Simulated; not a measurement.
# LuTeBr: the cost of one run

Computed with an electronic-structure code (DFT PBE+D3(BJ), scalar-relativistic, plane waves, PAW, unless a step's input says otherwise).

1 further run of the same task is left out (it didn't finish).

## Step 1: Starting point

Symmetry: P3m1, No. 156, trigonal system. Conventional cell: a = 4.294 Å, b = 4.294 Å, c = 32.000 Å, α = 90.00°, β = 90.00°, γ = 120.00°. Lu (site symmetry 3m) is surrounded by 3 Te at 3.03 Å and 3 Br at 3.03 Å. Te (site symmetry 3m) has 3 Lu at 3.03 Å as nearest neighbours. Around Br (site symmetry 3m) lie 3 Lu at 3.03 Å.

Structure file:

```
Lu Te Br
1.0
     4.29355    0.00000    0.00000
    -2.14678    3.71833    0.00000
     0.00000    0.00000   32.00000
Lu Te Br
1 1 1
Direct
  0.00000 0.00000 0.50000
  0.33333 0.66667 0.55463
  0.66667 0.33333 0.44537
```

## Step 2: Probe: one point at the start

The sheet is isolated along c: the input cuts the Coulomb interaction between periodic copies.

The input, input.yaml:

```yaml
crystal:
  lattice:
    - [4.29355264, 0.0, 0.0]
    - [-2.14677632, 3.7183256587, 0.0]
    - [0.0, 0.0, 32.0]
  atoms:
    - { symbol: Lu, position: [0.0, 0.0, 0.5] }
    - { symbol: Te, position: [0.3333333333, 0.6666666667, 0.5546312734] }
    - { symbol: Br, position: [0.6666666667, 0.3333333333, 0.4453687266] }
  periodic: [true, true, false]
basis:
  ecutwfc: 420
kpoints:
  mp_grid: { grid: [6, 6, 1] }
hamiltonian:
  xc: pbe
  dispersion: d3bj
scf:
  occupations: { method: gaussian, width: 0.1 }
output:
  forces: true
  stress: true
  eigenvalues: true
```

Started as:

```
dft run input.yaml --threads 2 --pin off --max-ram 4096MiB --backend cpu --events-out ev --progress --plain --runs-dir out
```

Q: Estimate wall time and peak memory on 2 threads of Arm Neoverse V2, shared host.

About 7 s, with a peak of 0.62 GiB.
